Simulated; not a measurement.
# In3F7: what a guessed cell relaxes into, part 4 of 4

Aim: relax a trial structure of In3F7 and see where it ends.

DFT PBE, scalar-relativistic, plane waves, PAW. Earlier steps stand in the parts before.

### Step 5. Relaxation repeated from the relaxed cell

Input file input.yaml:

```yaml
crystal:
  lattice:
    - [3.1564165733, 1.8223579582, 8.7738843047]
    - [-3.1564165733, 1.8223579582, 8.7738843047]
    - [0.0, -3.6447159165, 8.7738843047]
  atoms:
    - { symbol: In, position: [0.417381097, 0.417381097, 0.417381097] }
    - { symbol: In, position: [0.582618903, 0.582618903, 0.582618903] }
    - { symbol: In, position: [0.0, 0.0, 0.0] }
    - { symbol: F, position: [0.5, 0.5, 0.5] }
    - { symbol: F, position: [0.2050437123, 0.2050437123, 0.7291234825] }
    - { symbol: F, position: [0.7291234825, 0.2050437123, 0.2050437123] }
    - { symbol: F, position: [0.2050437123, 0.7291234825, 0.2050437123] }
    - { symbol: F, position: [0.7949562877, 0.2708765175, 0.7949562877] }
    - { symbol: F, position: [0.2708765175, 0.7949562877, 0.7949562877] }
    - { symbol: F, position: [0.7949562877, 0.7949562877, 0.2708765175] }
basis:
  ecutwfc: 420
kpoints:
  mp_grid: { grid: [6, 6, 6] }
hamiltonian:
  xc: pbe
scf:
  occupations: { method: gaussian, width: 0.1 }
output:
  forces: true
  stress: true
  eigenvalues: true
relax:
  adjacent_minimum: "off"
  f_tol: 0.01
  max_steps: 80
  cell: { stress_tol: 0.05 }
```

Run with:

```console
$ dft run input.yaml --threads 1 --pin off --max-ram 2560MiB --backend cpu --events-out ev --progress --plain --runs-dir out
```

What it wrote:

```text
Warning: RAYON_NUM_THREADS=1 ignored (pool sized by the plan → 1); use --threads N
basis.fft_grid_basis auto: the FFT boxes are laid along the combinations [[1, 0, -1], [0, 1, -1], [0, 0, 1]] of the cell's own vectors, 6.313, 6.313 and 9.501 Å long. The dense box has 45×45×64 points. Along the cell's own vectors, as sized, it would have 64×64×64, 2.02 times as many. Of the 12 symmetry operations that the crystal satisfies within crystal.symmetry.tolerance (time reversal apart; of a slab, those that keep its plane) the dense box along the cell's own vectors carries 12, and the one as laid loses 8 of those. basis.fft_grid_basis: typed keeps the cell's own vectors: state it where this run's energies or levels are differenced outside the engine with another run's, or held beside a run that keeps those vectors.
Engine: dft, aarch64-unknown-linux-gnu
Pseudopotentials: kind: paw
Pseudopotential: In, paw, valence charge 13, recommended cutoff 420 eV (normal), In.paw
Pseudopotential: F, paw, valence charge 7, recommended cutoff 420 eV (normal), F.paw
Functional definition: PBE
  parameter kappa = 0.804
  parameter beta = 0.06672455060314922
  exchange = pbe_x(kappa = kappa, mu = beta*pi^2/3)
  correlation = pbe_c(beta = beta)
Crystal: 10 atoms, lattice volume = 302.811 Å³
Basis set: ecut = 420 eV, 5921 PW (Γ), FFT grids on a1−a3, a2−a3, a3, exchange–correlation on 90×90×128 points (8 copies of the dense FFT grid, shifted against one another)
Bands: 54, of which v1, the nominal top of the filled ones, is band 44 counted from 1 (43 counted from 0)
Symmetry: 12 space group operations
Space group: R-3m (ITA 166), of the structure as read, at distance tolerance 6.7e-5 Å
k-points: 32 of 216
Non-local potential: In, projectors of the file, l = 0: 2, l = 1: 2, l = 2: 2, l = 3: 2
Non-local potential: F, projectors of the file, l = 0: 2, l = 1: 2, l = 2: 1
PAW form: soft (Blöchl's): semilocal exchange-correlation on the pseudo side does not see the compensation charge
PAW one-centre angular grid: In, 590 points (default); XC on 64 Gauss nodes
PAW one-centre angular grid: F, 110 points (default); XC on 64 Gauss nodes
Initial density: superposition of atomic densities (neutral atoms: chi_scale 0, normalization atom), corrected by the library's trained network
Initial wavefunctions: pseudopotential atomic-orbital guess
Functional: x = pbe(κ = 0.804, μ = 0.2195149727645171), c = pbe(β = 0.06672455060314922)
SCF iter   1: F=—  HF=-22454.416583 eV  |F-HF|=—  |Δ(HF+E_count)|=         —  Δρ=4.33e-3  dr2=5.04e-2  ethr=1.77e-3  ⟨swp⟩=5.9  Hψ=6486  notcnv=0  defer=35
preconditioner: auto → LDOS  [insulator: Δε(μ)=0.165 eV  Ē_g=15.736 eV  σ=0.100 eV  W_gap=0.71  n_scr=54 (ndim 8)  ℏωp=20.0 eV  f_vac=0.482  D(μ)=1.61/eV (n_scr^D=2)  ε∞_Penn≈2.6  β→1.0]
SCF iter   2: F=—  HF=-22454.412256 eV  |F-HF|=—  |Δ(HF+E_count)|=   4.33e-3  Δρ=3.19e-3  dr2=2.54e-2  ethr=5.72e-5  ⟨swp⟩=2.3  Hψ=3689  notcnv=0  defer=66
SCF iter   3: F=—  HF=-22454.405463 eV  |F-HF|=—  |Δ(HF+E_count)|=   6.79e-3  Δρ=7.03e-4  dr2=1.95e-3  ethr=2.89e-5  ⟨swp⟩=2.0  Hψ=3324  notcnv=0  defer=66
SCF iter   4: F=—  HF=-22454.405203 eV  |F-HF|=—  |Δ(HF+E_count)|=   2.59e-4  Δρ=2.62e-4  dr2=1.67e-4  ethr=2.22e-6  ⟨swp⟩=2.1  Hψ=3102  notcnv=0  defer=66
SCF iter   5: F=—  HF=-22454.405205 eV  |F-HF|=—  |Δ(HF+E_count)|=   1.25e-6  Δρ=8.32e-5  dr2=1.40e-5  ethr=1.90e-7  ⟨swp⟩=2.0  Hψ=3071  notcnv=0  defer=66
SCF iter   6: F=—  HF=-22454.405218 eV  |F-HF|=—  |Δ(HF+E_count)|=   1.33e-5  Δρ=1.15e-5  dr2=2.16e-7  ethr=1.59e-8  ⟨swp⟩=2.1  Hψ=2842  notcnv=0  defer=66
SCF iter   7: F=-22454.405219 eV  HF=-22454.405219 eV  |F-HF|=3.58e-9  |Δ(HF+E_count)|=   6.00e-7  Δρ=2.24e-6  dr2=1.56e-8  ethr=1.14e-10  ⟨swp⟩=12.4  Hψ=7572  notcnv=0
SCF 1 converged in 7 iterations: F = -22454.405219 eV  dr2 = 1.56e-8
relax step   1: F+E_penalty+E_count = -22454.40521859 eV  Δ(F+E_penalty+E_count) = +0.000e0 eV  max|allowed force component| = 5.767e-3 eV/Å  Δτ_max = 0.0000 Å  P = -0.020 GPa  Ω = 302.811 Å³  (7 SCF iters, dr2 threshold 1.00e-7 eV, accepted)
Initial density: handed on by an earlier stage of this run
Initial wavefunctions: pseudopotential atomic-orbital guess (no wavefunctions were taken with the density)
iter 1 solved again at ethr=5.36e-8 eV; its pass at ethr=3.10e-3 eV (dr2=4.72e-5 eV) is discarded
SCF iter   1: F=—  HF=-22454.405212 eV  |F-HF|=—  |Δ(HF+E_count)|=         —  Δρ=3.61e-6  dr2=3.39e-8  ethr=5.36e-8  ⟨swp⟩=3.2  Hψ=11521  notcnv=0
preconditioner: auto → LDOS  [insulator: Δε(μ)=0.137 eV  Ē_g=15.807 eV  σ=0.100 eV  W_gap=0.64  n_scr=54 (ndim 8)  ℏωp=20.0 eV  f_vac=0.481  D(μ)=1.75/eV (n_scr^D=2)  ε∞_Penn≈2.6  β→1.0]
SCF iter   2: F=—  HF=-22454.405219 eV  |F-HF|=—  |Δ(HF+E_count)|=   6.93e-6  Δρ=4.38e-6  dr2=3.36e-8  ethr=3.85e-11  ⟨swp⟩=3.0  Hψ=4253  notcnv=0
SCF iter   3: F=—  HF=-22454.405219 eV  |F-HF|=—  |Δ(HF+E_count)|=   2.35e-9  Δρ=1.22e-6  dr2=1.27e-9  ethr=3.82e-11  ⟨swp⟩=2.0  Hψ=3137  notcnv=0
SCF iter   4: F=—  HF=-22454.405219 eV  |F-HF|=—  |Δ(HF+E_count)|=   2.66e-9  Δρ=3.31e-7  dr2=2.21e-10  ethr=1.44e-12  ⟨swp⟩=2.0  Hψ=3139  notcnv=0
SCF iter   5: F=-22454.405219 eV  HF=-22454.405219 eV  |F-HF|=3.64e-11  |Δ(HF+E_count)|=  7.28e-12  Δρ=1.92e-7  dr2=6.55e-11  ethr=1.00e-12  ⟨swp⟩=7.1  Hψ=6754  notcnv=0
SCF 2 converged in 5 iterations: F = -22454.405219 eV  dr2 = 6.55e-11
relax step   2: F+E_penalty+E_count = -22454.40521860 eV  Δ(F+E_penalty+E_count) = -7.381e-9 eV  max|allowed force component| = 5.772e-3 eV/Å  Δτ_max = 0.0000 Å  P = -0.020 GPa  Ω = 302.811 Å³  stress off target by 4.24e-2 GPa  SCF on the basis re-selected at this cell (its energy is not comparable with the rows above)  (5 SCF iters)
basis re-selected at this cell: Δ(F+E_penalty+E_count) = -7.381e-9 eV, ΔP = +0.000 GPa vs the last step (what re-selecting the basis moved, of the pressure what is left beyond the Pulay correction that the steps carried, after the strain that the cell walked since its last selection, with what the two solves' SCF thresholds leave and, on support functions, any second-order correction that the steps lacked; it is no measure of the basis error at this ecutwfc). This SCF's stress stands 4.24e-2 GPa from its target on what of the cell is left free (relax.cell.stress_tol is 5.00e-2 GPa) and its largest allowed force component is 5.77e-3 eV/Å (relax.f_tol is 1.00e-2 eV/Å): within both
SCF converged after 5 iterations
Free energy (F): -22454.405219 eV
Harris-Foulkes:  -22454.405219 eV  (|F-HF|=3.64e-11)
Internal energy: -22454.396478 eV  (E = F + TS)
E sigma→0 (E₀):  -22454.400848 eV
Entropy (-TS):   -0.008741 eV (-0.874 meV/atom)
Fermi energy:    0.598542 eV
--- Per-component energies (eV) ---
  E_band       = -913.848192
  E_kinetic    = 2167.276929
  E_local      = -13839.821458  (includes V_loc(G=0)·N_el)
  E_nonlocal   = 1623.671224
  E_hartree    = 5761.827679
  E_xc         = -1196.163908
  E_vxc        = -1002.827293  (∫ρ·V_xc dr)
  E_paw        = -13877.413303  (= ΣΔE_a)
  E_vpaw       = -1385.816902  (= ΣTr[D̂ρ^β])
  E_aug_tail   = 0.014327  (compensation charges beyond the density's cutoff)
  E_ewald      = -3093.787968
  E_smearing   = -0.008741  (= −TS)
  E_closure    = 0.000000  (closes the sum)
  Σ components = -22454.405219   (vs F -22454.405219, Δ=0.00e0)
--- Forces (eV/Å), atoms counted from 1 ---
  atom   1  In    -0.00000000     0.00000000    -0.00342223
  atom   2  In     0.00000000    -0.00000000     0.00342223
  atom   3  In    -0.00000000     0.00000000     0.00000000
  atom   4  F     -0.00000000     0.00000000    -0.00000000
  atom   5  F      0.00000000    -0.00577152    -0.00116622
  atom   6  F      0.00499828     0.00288576    -0.00116622
  atom   7  F     -0.00499828     0.00288576    -0.00116622
  atom   8  F      0.00499828    -0.00288576     0.00116622
  atom   9  F     -0.00499828    -0.00288576     0.00116622
  atom  10  F      0.00000000     0.00577152     0.00116622
  max |Σ_I F_I| component: 5.20e-18 eV/Å
--- Stress (GPa, compression-positive) ---
       -0.042389       0.000000       0.000000
        0.000000      -0.042389      -0.000000
        0.000000      -0.000000       0.024849
  P = ⅓ Tr σ = -0.0200 GPa (-0.200 kbar)
--- Band table (eV; the first three rows and the last of 32) ---
  k-point 0: bands = ["-23.0475", "-23.0043", "-22.8293", "-22.8293", "-22.8189", "-22.7894", "-22.7894", "-13.9666", "-13.9666", "-13.7311", "-13.6527", "-13.6527", "-13.6469", "-13.6220", "-13.6220", "-13.5972", "-13.5972", "-13.5797", "-13.5797", "-13.4506", "-13.2724", "-13.2724", "-7.7855", "-6.9893", "-5.5606", "-5.5366", "-5.5366", "-4.2981", "-4.2981", "-4.1887", "-3.9846", "-3.9846", "-3.9485", "-3.9485", "-3.7745", "-3.7167", "-3.7167", "-3.6368", "-3.6368", "-3.5697", "-3.3585", "-3.3585", "-3.3261", "-0.7912", "1.4012", "3.6379", "5.4773", "5.6648", "5.6648", "6.0827", "6.0827", "6.2611", "6.7830", "7.4749"]
  k-point 1: bands = ["-23.0417", "-23.0038", "-22.8419", "-22.8291", "-22.8064", "-22.7957", "-22.7897", "-13.9674", "-13.9373", "-13.7291", "-13.6525", "-13.6510", "-13.6477", "-13.6252", "-13.6196", "-13.5981", "-13.5971", "-13.5815", "-13.5810", "-13.4504", "-13.3190", "-13.2738", "-7.6775", "-6.8816", "-5.6825", "-5.5414", "-5.5068", "-4.3933", "-4.3013", "-4.1743", "-4.0346", "-4.0303", "-3.9563", "-3.9094", "-3.7792", "-3.7625", "-3.6972", "-3.6794", "-3.6442", "-3.5877", "-3.4032", "-3.3706", "-3.3437", "-0.5399", "1.4819", "3.5892", "4.9326", "5.6127", "5.6634", "6.0370", "6.1561", "6.3919", "7.0255", "7.7030"]
  k-point 2: bands = ["-23.0298", "-23.0020", "-22.8530", "-22.8287", "-22.8131", "-22.7919", "-22.7902", "-13.9691", "-13.8674", "-13.7194", "-13.6515", "-13.6500", "-13.6444", "-13.6267", "-13.6189", "-13.6004", "-13.5963", "-13.5844", "-13.5817", "-13.4505", "-13.4341", "-13.2766", "-7.3909", "-6.6484", "-6.0383", "-5.4778", "-5.4420", "-4.6831", "-4.3457", "-4.1464", "-4.1051", "-4.0009", "-3.9680", "-3.8807", "-3.8722", "-3.7876", "-3.7388", "-3.7292", "-3.6401", "-3.6052", "-3.4484", "-3.4208", "-3.3477", "-0.0042", "1.5861", "3.3058", "4.8826", "5.1846", "5.5707", "5.8773", "5.9497", "6.6369", "7.1623", "7.8942"]
  k-point 31: bands = ["-23.0301", "-23.0240", "-22.8293", "-22.8293", "-22.8166", "-22.7894", "-22.7894", "-13.9694", "-13.9694", "-13.7393", "-13.6544", "-13.6544", "-13.6392", "-13.6212", "-13.6212", "-13.5860", "-13.5860", "-13.5820", "-13.5820", "-13.4489", "-13.2781", "-13.2781", "-7.9186", "-6.6631", "-5.7592", "-5.5073", "-5.5073", "-4.4230", "-4.4230", "-4.1537", "-4.0083", "-4.0083", "-3.9276", "-3.8239", "-3.8239", "-3.7173", "-3.7173", "-3.6384", "-3.6384", "-3.5696", "-3.3582", "-3.3582", "-3.3264", "0.1279", "0.2424", "4.5155", "5.1487", "5.7215", "5.7215", "5.9891", "5.9891", "6.4399", "6.6612", "7.4665"]
--- Relaxed structure (1 steps of the walk, 1 accepted, 1 SCFs on fresh bases) ---
  F+E_penalty+E_count = -22454.40521860 eV   max|allowed force component| = 5.772e-3 eV/Å   (the final SCF, on the basis selected at the relaxed cell)
  cell:  # Å, volume = 302.8107 Å³
    - [3.1564165732688076, 1.822357958234676, 8.773884304703461]
    - [-3.1564165732688076, 1.822357958234676, 8.773884304703461]
    - [0.0, -3.644715916519351, 8.773884304693075]
  atoms:
    - { symbol: In, position: [0.41738109700000003, 0.41738109700000003, 0.417381097] }
    - { symbol: In, position: [0.5826189029999999, 0.5826189029999999, 0.5826189029999999] }
    - { symbol: In, position: [0.0, 0.0, 0.0] }
    - { symbol: F, position: [0.5, 0.5, 0.5] }
    - { symbol: F, position: [0.20504371230000001, 0.20504371230000001, 0.7291234824999999] }
    - { symbol: F, position: [0.7291234825, 0.20504371229999993, 0.20504371229999993] }
    - { symbol: F, position: [0.20504371229999993, 0.7291234825, 0.20504371229999993] }
    - { symbol: F, position: [0.7949562877, 0.2708765175, 0.7949562877] }
    - { symbol: F, position: [0.2708765175, 0.7949562877, 0.7949562877] }
    - { symbol: F, position: [0.7949562877, 0.7949562877, 0.2708765175] }
```

Run time: 63 s. Hardware: 1 thread of Arm Neoverse V1, shared host; peak memory 0.71 GiB.

Step by step:

```csv
step,E - E(step 1) (eV/cell),largest force component (eV/Å),pressure (GPa),volume (Å³)
1,0.0000,0.0058,-0.02,302.81
2,0.0000,0.0058,-0.02,302.81
```

Step 1 is the start. Step 2 repeats the geometry before it on a plane-wave basis chosen anew for that cell, so its energy need not be comparable with the rows above.

Lengths and angles in the start's conventional setting:

|  | before | after | change |
| --- | --- | --- | --- |
| a (Å) | 6.313 | 6.313 | 0.0 % |
| b (Å) | 6.313 | 6.313 | 0.0 % |
| c (Å) | 26.322 | 26.322 | 0.0 % |
| volume (Å³/atom) | 30.28 | 30.28 | 0.0 % |
| shortest distance (Å) | 2.121 | 2.121 | 0.0 % |
| space group (0.01 Å) | R-3m | R-3m | same |

Forces and stress were held to the start's 12 operations: a distortion of lower symmetry was not tested.

### Step 6. Results

What follows sums up all 4 parts. Changes of volume or cell count from the first structure of part 1.

| quantity | value |
| --- | --- |
| symmetry at the end (tolerance 0.05 Å) | space group R-3m (No. 166) |
| conventional cell | a = 6.313 Å, b = 6.313 Å, c = 26.322 Å, α = 90.00°, β = 90.00°, γ = 120.00° |
| volume | 30.28 Å³/atom |
| energy over the elements (uncorrected; H, N, O, F and Cl as molecules) | -2.17 eV/atom |
| gap on the mesh | none (metal) |

In words: The space group R-3m (No. 166) is kept, and the volume per atom grows by 8.6 % from the first guess. It lies below the elements, which doesn't yet make it stable: competing phases were not computed in this session. No finished test with a distortion of lower symmetry is shown, so the end may be a saddle point. The final runs have no spin polarisation, so no magnetic state was tried and one may lie lower.
